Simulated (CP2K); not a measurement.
# C2H7BF− (SMILES CC[BH2-]F): PM3, part 2 of 2

CP2K 2026.2. The steps go on from the part before.

### 3 The distorted shape, same level

qs.inp reads:

```
&GLOBAL
   PROJECT qs
   RUN_TYPE ENERGY_FORCE
   PRINT_LEVEL MEDIUM
&END GLOBAL
&FORCE_EVAL
   METHOD QS
   &DFT
      CHARGE -1
      MULTIPLICITY 1
      &QS
         METHOD PM3
         EPS_DEFAULT 1.0E-10
         &SE
            &COULOMB
               CUTOFF [angstrom] 50
               RC_RANGE [angstrom] 0
            &END COULOMB
            &EXCHANGE
               CUTOFF [angstrom] 50
               RC_RANGE [angstrom] 0
            &END EXCHANGE
         &END SE
      &END QS
      &POISSON
         PERIODIC NONE
         POISSON_SOLVER ANALYTIC
      &END POISSON
      &SCF
         SCF_GUESS ATOMIC
         EPS_SCF 1.0E-06
         MAX_SCF 100
         ADDED_MOS 4
         &DIAGONALIZATION
            ALGORITHM STANDARD
         &END DIAGONALIZATION
         &MIXING
            METHOD DIRECT_P_MIXING
            ALPHA 0.4
         &END MIXING
      &END SCF
      &PRINT
         &MOMENTS
            PERIODIC F
            REFERENCE COM
            MAX_MOMENT 1
         &END MOMENTS
         &MO ON
            ENERGIES T
            OCCUPATION_NUMBERS T
            NDIGITS 6
            &EACH
               QS_SCF 0
            &END EACH
            ADD_LAST NUMERIC
         &END MO
         &HIRSHFELD OFF
         &END HIRSHFELD
      &END PRINT
   &END DFT
   &SUBSYS
      &CELL
         ABC [angstrom] 13 14.2 13.3
         PERIODIC NONE
      &END CELL
      &COORD
         C      0.104584     1.308144    -0.334312
         C      0.239055    -0.238459    -0.537787
         B     -0.229185    -1.095529     0.795403
         F     -1.658045    -0.939956     0.884321
         H      0.629948     1.619293     0.496033
         H      0.453699     1.833306    -1.218058
         H     -0.961545     1.503412    -0.191605
         H     -0.266125    -0.535993    -1.445861
         H      1.354696    -0.431755    -0.729313
         H      0.291063    -0.714395     1.817201
         H     -0.011117    -2.339622     0.529757
      &END COORD
      &TOPOLOGY
         &CENTER_COORDINATES
         &END CENTER_COORDINATES
      &END TOPOLOGY
   &END SUBSYS
   &PRINT
      &FORCES ON
      &END FORCES
   &END PRINT
&END FORCE_EVAL
```

Started as:

```sh
OMP_NUM_THREADS=1 cp2k.psmp qs.inp > qs.out
```

Log:

```text
CP2K| version string:                                       CP2K version 2026.2
 CP2K| Input file name                                                    qs.inp

 GLOBAL| Basis set file name                                           BASIS_SET
 GLOBAL| Potential file name                                           POTENTIAL
 GLOBAL| Coordinate file name                                      __STD_INPUT__
 GLOBAL| Method name                                                        CP2K
 GLOBAL| Project name                                                         qs
 GLOBAL| Run type                                                   ENERGY_FORCE
 GLOBAL| FFT library                                                       FFTW3
 GLOBAL| Diagonalization library                                       ScaLAPACK
 GLOBAL| Global print level                                               MEDIUM
 GLOBAL| Total number of message passing processes                             1
 GLOBAL| Number of threads for this process                                    1
 GLOBAL| CPU model name                                 Intel(R) Xeon(R) 6975P-C

 CELL| Volume [angstrom^3]:                                          2455.180000
 CELL| Vector a [angstrom]:      13.000     0.000     0.000   |a| =    13.000000
 CELL| Vector b [angstrom]:       0.000    14.200     0.000   |b| =    14.200000
 CELL| Vector c [angstrom]:       0.000     0.000    13.300   |c| =    13.300000
 CELL| Angle (b,c), alpha [degree]:                                    90.000000
 CELL| Angle (a,c), beta  [degree]:                                    90.000000
 CELL| Angle (a,b), gamma [degree]:                                    90.000000
 CELL| Numerically orthorhombic:                                             YES
 CELL| Periodicity                                                          NONE

 GENERATE|  Preliminary Number of Bonds generated:                             0
 GENERATE|  Achieved consistency in connectivity generation.

                                   2008 - 2015

 SEMIEMPIRICAL|                             Coulomb Integral cutoff/taper values
 SEMIEMPIRICAL| Cutoff [a.u.]                                             94.486
 SEMIEMPIRICAL| Taper  [a.u.]                                             94.486
 SEMIEMPIRICAL| Range  [a.u.]                                              0.000

 SEMIEMPIRICAL|                            Exchange Integral cutoff/taper values
 SEMIEMPIRICAL| Cutoff [a.u.]                                             94.486
 SEMIEMPIRICAL| Taper  [a.u.]                                             94.486
 SEMIEMPIRICAL| Range  [a.u.]                                              0.000

 ATOMIC KIND INFORMATION

  1. Atomic kind: C                                     Number of atoms:       2

     Orbital Basis Set                                             Carbon_STO-6G

       Number of orbital shell sets:                                           2
       Number of orbital shells:                                               2
       Number of primitive Cartesian functions:                               12
       Number of Cartesian basis functions:                                    4
       Number of spherical basis functions:                                    4
       Norm type:                                                              2

     AE Potential information for                                         Carbon
       Gaussian exponent of the core charge distribution:               3.373250
       Electronic configuration (s p d ...):                       2   2   0   0

  2. Atomic kind: B                                     Number of atoms:       1

     Orbital Basis Set                                              Boron_STO-6G

       Number of orbital shell sets:                                           2
       Number of orbital shells:                                               2
       Number of primitive Cartesian functions:                               12
       Number of Cartesian basis functions:                                    4
       Number of spherical basis functions:                                    4
       Norm type:                                                              2

     AE Potential information for                                          Boron
       Gaussian exponent of the core charge distribution:               2.974420
       Electronic configuration (s p d ...):                       2   1   0   0

  3. Atomic kind: F                                     Number of atoms:       1

     Orbital Basis Set                                           Fluorine_STO-6G

       Number of orbital shell sets:                                           2
       Number of orbital shells:                                               2
       Number of primitive Cartesian functions:                               12
       Number of Cartesian basis functions:                                    4
       Number of spherical basis functions:                                    4
       Norm type:                                                              2

     AE Potential information for                                       Fluorine
       Gaussian exponent of the core charge distribution:               3.858025
       Electronic configuration (s p d ...):                       2   5   0   0

  4. Atomic kind: H                                     Number of atoms:       7

     Orbital Basis Set                                           Hydrogen_STO-6G

       Number of orbital shell sets:                                           1
       Number of orbital shells:                                               1
       Number of primitive Cartesian functions:                                6
       Number of Cartesian basis functions:                                    1
       Number of spherical basis functions:                                    1
       Norm type:                                                              2

     AE Potential information for                                       Hydrogen
       Gaussian exponent of the core charge distribution:              12.500000
       Electronic configuration (s p d ...):                       1   0   0   0

 MOLECULE KIND INFORMATION

 All atoms are their own molecule, skipping detailed information

 TOTAL NUMBERS AND MAXIMUM NUMBERS

  Total number of            - Atomic kinds:                                   4
                             - Atoms:                                         11
                             - Shell sets:                                    15
                             - Shells:                                        15
                             - Primitive Cartesian functions:                 90
                             - Cartesian basis functions:                     23
                             - Spherical basis functions:                     23

  Maximum angular momentum of the orbital basis functions:                     1

 MODULE QUICKSTEP: ATOMIC COORDINATES IN ANGSTROM

   Atom Kind Element         X             Y             Z       Z(eff)     Mass
      1    1 C     6      6.756259      8.661302      6.130018   4.0000  12.0107
      2    1 C     6      6.890730      7.114699      5.926543   4.0000  12.0107
      3    2 B     5      6.422490      6.257629      7.259733   3.0000  10.8110
      4    3 F     9      4.993629      6.413202      7.348651   7.0000  18.9984
      5    4 H     1      7.281623      8.972451      6.960363   1.0000   1.0079
      6    4 H     1      7.105374      9.186464      5.246272   1.0000   1.0079
      7    4 H     1      5.690130      8.856570      6.272725   1.0000   1.0079
      8    4 H     1      6.385550      6.817165      5.018469   1.0000   1.0079
      9    4 H     1      8.006371      6.921403      5.735017   1.0000   1.0079
     10    4 H     1      6.942738      6.638763      8.281531   1.0000   1.0079
     11    4 H     1      6.640558      5.013536      6.994087   1.0000   1.0079

 SCF PARAMETERS         Density guess:                                    ATOMIC
                        --------------------------------------------------------
                        max_scf:                                             100
                        max_scf_history:                                       0
                        max_diis:                                              4
                        --------------------------------------------------------
                        eps_scf:                                        1.00E-06
                        eps_scf_history:                                0.00E+00
                        eps_diis:                                       1.00E-01
                        eps_eigval:                                     1.00E-05
                        --------------------------------------------------------
                        level_shift [a.u.]:                             0.000000
                        added MOs                                         4    0
                        --------------------------------------------------------
                        Mixing method:                           DIRECT_P_MIXING
                        --------------------------------------------------------
                        No outer SCF

 PW_GRID| Information for grid number                                          1
 PW_GRID| Cutoff [a.u.]                                                      1.0
 PW_GRID| spherical cutoff:                                                   NO
 PW_GRID|   Bounds   1             -6       5                Points:          12
 PW_GRID|   Bounds   2             -7       7                Points:          15
 PW_GRID|   Bounds   3             -6       5                Points:          12
 PW_GRID| Volume element (a.u.^3)   7.671         Volume (a.u.^3)     16568.3761
 PW_GRID| Grid span                                                    FULLSPACE

 POISSON| Solver                                                        ANALYTIC
 POISSON| Periodicity                                                       NONE

 Extrapolation method: initial_guess

 Number of electrons:                                                         26
 Number of occupied orbitals:                                                 13
 Number of molecular orbitals:                                                17

 Number of orbital functions:                                                 23
 Number of independent orbital functions:                                     23

 SCF WAVEFUNCTION OPTIMIZATION

  Step     Update method      Time    Convergence         Total energy    Change
  ------------------------------------------------------------------------------
     1 P_Mix/Diag. 0.40E+00    0.0     0.85585790       -25.4001641935 -2.54E+01
     2 P_Mix/Diag. 0.40E+00    0.0     0.51375086       -27.2216624162 -1.82E+00
     3 P_Mix/Diag. 0.40E+00    0.0     0.30767501       -28.5924699091 -1.37E+00
     4 P_Mix/Diag. 0.40E+00    0.0     0.18697804       -29.5201166768 -9.28E-01
     5 P_Mix/Diag. 0.40E+00    0.0     0.12276812       -30.1168030126 -5.97E-01
     6 P_Mix/Diag. 0.40E+00    0.0     0.08231294       -30.4903446331 -3.74E-01
     7 DIIS/Diag.  0.10E-01    0.0     0.12733761       -30.7206428086 -2.30E-01
     8 P_Mix/Diag. 0.40E+00    0.0     0.00427992       -31.0785860784 -3.58E-01
     9 DIIS/Diag.  0.36E-03    0.0     0.00583714       -31.0785953589 -9.28E-06
    10 DIIS/Diag.  0.69E-03    0.0     0.00267441       -31.0786236801 -2.83E-05
    11 DIIS/Diag.  0.91E-03    0.0     0.00078025       -31.0786165198  7.16E-06
    12 DIIS/Diag.  0.74E-03    0.0     0.00258766       -31.0786200467 -3.53E-06
    13 DIIS/Diag.  0.10E-02    0.0     0.00925341       -31.0786103423  9.70E-06
    14 DIIS/Diag.  0.28E-04    0.0     0.00013364       -31.0786302654 -1.99E-05
    15 DIIS/Diag.  0.10E-04    0.0     0.00003836       -31.0786302781 -1.27E-08
    16 DIIS/Diag.  0.23E-05    0.0     0.00001354       -31.0786302799 -1.74E-09
    17 DIIS/Diag.  0.80E-06    0.0     0.00000313       -31.0786302800 -1.10E-10
    18 DIIS/Diag.  0.16E-06    0.0     0.00000060       -31.0786302800 -7.79E-12

  *** SCF run converged in    18 steps ***

  Core-core repulsion energy [eV]:                           1525.30790615010892
  Core Hamiltonian energy [eV]:                             -1382.24345418759731
  Two-electron integral energy [eV]:                        -1977.51398049400541
  Electronic energy [eV]:                                   -2371.00044443460001

  Total energy [eV]:                                         -845.69253828449109

  Atomic reference energy [eV]:                               840.94021637642220
  Heat of formation [kcal/mol]:                              -109.59115535649181

 MO| EIGENVALUES AND OCCUPATION NUMBERS
 MO|
 MO|  Index      Eigenvalue [a.u.]        Eigenvalue [eV]             Occupation
 MO|      1              -1.064438             -28.964840               2.000000
 MO|      2              -0.658832             -17.927722               2.000000
 MO|      3              -0.514435             -13.998489               2.000000
 MO|      4              -0.385295             -10.484404               2.000000
 MO|      5              -0.372993             -10.149653               2.000000
 MO|      6              -0.351178              -9.556028               2.000000
 MO|      7              -0.333424              -9.072916               2.000000
 MO|      8              -0.318750              -8.673639               2.000000
 MO|      9              -0.298460              -8.121516               2.000000
 MO|     10              -0.268552              -7.307668               2.000000
 MO|     11              -0.235275              -6.402149               2.000000
 MO|     12              -0.169472              -4.611558               2.000000
 MO|     13              -0.151230              -4.115167               2.000000
 MO|     14               0.310208               8.441187               0.000000
 MO|     15               0.321915               8.759752               0.000000
 MO|     16               0.327263               8.905283               0.000000
 MO|     17               0.331080               9.009143               0.000000
 MO| Sum:                                                              26.000000
 MO| E(Fermi):           -0.151230 a.u.         -4.115167 eV
 MO| Band gap:            0.461438 a.u.         12.556354 eV

 POPULATION ANALYSIS

  # Atom   Element   Kind        Atomic population                    Net charge
       1      C         1                 4.105465                     -0.105465
       2      C         1                 4.194368                     -0.194368
       3      B         2                 3.020385                     -0.020385
       4      F         3                 7.359019                     -0.359019
       5      H         4                 0.975751                      0.024249
       6      H         4                 1.016985                     -0.016985
       7      H         4                 0.970954                      0.029046
       8      H         4                 0.991289                      0.008711
       9      H         4                 1.018932                     -0.018932
      10      H         4                 1.165867                     -0.165867
      11      H         4                 1.180986                     -0.180986
 # Total charge                          26.000000                     -1.000000

 SE_DIPOLE| Dipole type                                             non-periodic
 SE_DIPOLE| Moment [a.u.]          -0.14272596      -1.28975890       0.82827450
 SE_DIPOLE| Moment [Debye]         -0.36277318      -3.27823982       2.10526358
 SE_DIPOLE| Derivative [a.u.]       0.00000000       0.00000000       0.00000000

 ENERGY| Total FORCE_EVAL ( QS ) energy [hartree]            -31.078630279978896

 FORCES| Atomic forces [hartree/bohr]
 FORCES|   Atom     x               y               z               |f|
 FORCES|      1 -2.91476228E-02 -5.97447609E-02 -3.54448440E-02   7.53349676E-02
 FORCES|      2  4.27546166E-02  2.99327406E-02  1.77127934E-02   5.51150547E-02
 FORCES|      3 -3.08494638E-02 -7.04392485E-03 -2.98596134E-02   4.35075029E-02
 FORCES|      4  1.74637130E-02 -2.53122632E-03  4.56046563E-03   1.82259767E-02
 FORCES|      5  2.48357210E-02  1.51374709E-02  3.87865370E-02   4.84804240E-02
 FORCES|      6  1.74470375E-03  6.81914052E-03 -6.00273409E-03   9.25080997E-03
 FORCES|      7 -2.35741791E-03  5.86314273E-03  5.52535431E-04   6.34343418E-03
 FORCES|      8 -8.71449766E-03 -5.61388217E-03 -5.16506688E-03   1.15817122E-02
 FORCES|      9 -2.38386061E-02 -6.65211137E-04  5.06022117E-03   2.43788327E-02
 FORCES|     10  5.15417333E-03 -2.67703189E-03  3.69424141E-04   5.81966293E-03
 FORCES|     11  2.95468060E-03  2.05235426E-02  9.43028157E-03   2.27788531E-02
 FORCES| Sum     2.91433544E-16 -7.42461648E-16  9.71445147E-17
 FORCES| Total atomic force                                       8.03504739E-16

 MEMORY| Estimated peak process memory [MiB]                                 187

 -------------------------------------------------------------------------------
 ----                             MULTIGRID INFO                            ----
 -------------------------------------------------------------------------------
 total grid count     :          1806              cutoff [a.u.]            1.00

 -------------------------------------------------------------------------------
 -                                                                             -
 -                                T I M I N G                                  -
 -                                                                             -
 -------------------------------------------------------------------------------
 SUBROUTINE                       CALLS  ASD         SELF TIME        TOTAL TIME
                                MAXIMUM       AVERAGE  MAXIMUM  AVERAGE  MAXIMUM
 CP2K                                 1  1.0    0.003    0.003    0.035    0.035
 qs_forces                            1  2.0    0.000    0.000    0.027    0.027
 qs_energies                          1  3.0    0.000    0.000    0.026    0.026
 scf_env_do_scf                       1  4.0    0.000    0.000    0.024    0.024
 scf_env_do_scf_inner_loop           18  5.0    0.001    0.001    0.024    0.024
 qs_scf_new_mos                      18  6.0    0.000    0.000    0.018    0.018
 calculate_dm_sparse                 18  7.0    0.000    0.000    0.010    0.010
 cp_dbcsr_plus_fm_fm_t               18  8.0    0.000    0.000    0.010    0.010
 dbcsr_multiply_generic              18  9.0    0.000    0.000    0.007    0.007
 rebuild_ks_matrix                   19  6.8    0.000    0.000    0.005    0.005
 build_se_fock_matrix                19  7.8    0.000    0.000    0.005    0.005
 qs_ks_update_qs_env                 18  6.0    0.000    0.000    0.005    0.005
 make_m2s                            36 10.0    0.000    0.000    0.004    0.004
 build_fock_matrix_coulomb           19  8.8    0.001    0.001    0.004    0.004
 qs_init_subsys                       1  2.0    0.000    0.000    0.003    0.003
 -------------------------------------------------------------------------------

 -------------------------------------------------------------------------------
```

Wall time 0.98 s (1 thread of Intel Xeon 6975P-C (Granite Rapids), shared host); peak memory 0.18 GiB.

### 4 What came out

This closing draws on all 2 parts.

Level: PM3.

```
                                                  quantity            value
                                 first shape: total energy     -31.08856 Eh
                                  first shape: HOMO energy         -4.17 eV
                                  first shape: LUMO energy          8.36 eV
                                first shape: HOMO–LUMO gap         12.52 eV
    first shape: heat of formation at this unrelaxed shape  -115.8 kcal/mol
                     first shape: largest force on an atom       1.788 eV/Å
                             distorted shape: total energy     -31.07863 Eh
                              distorted shape: HOMO energy         -4.12 eV
                              distorted shape: LUMO energy          8.44 eV
                            distorted shape: HOMO–LUMO gap         12.56 eV
distorted shape: heat of formation at this unrelaxed shape  -109.6 kcal/mol
                 distorted shape: largest force on an atom       3.874 eV/Å
                    energy change with the atoms displaced         0.270 eV
```

What this shows: With the atoms displaced the energy rises by 0.27 eV (6.2 kcal/mol). The first shape isn't relaxed at this level, so the change isn't measured from a minimum. The largest force (first shape) is 1.79 eV/Å: the shape isn't a stationary point for this species at this level.
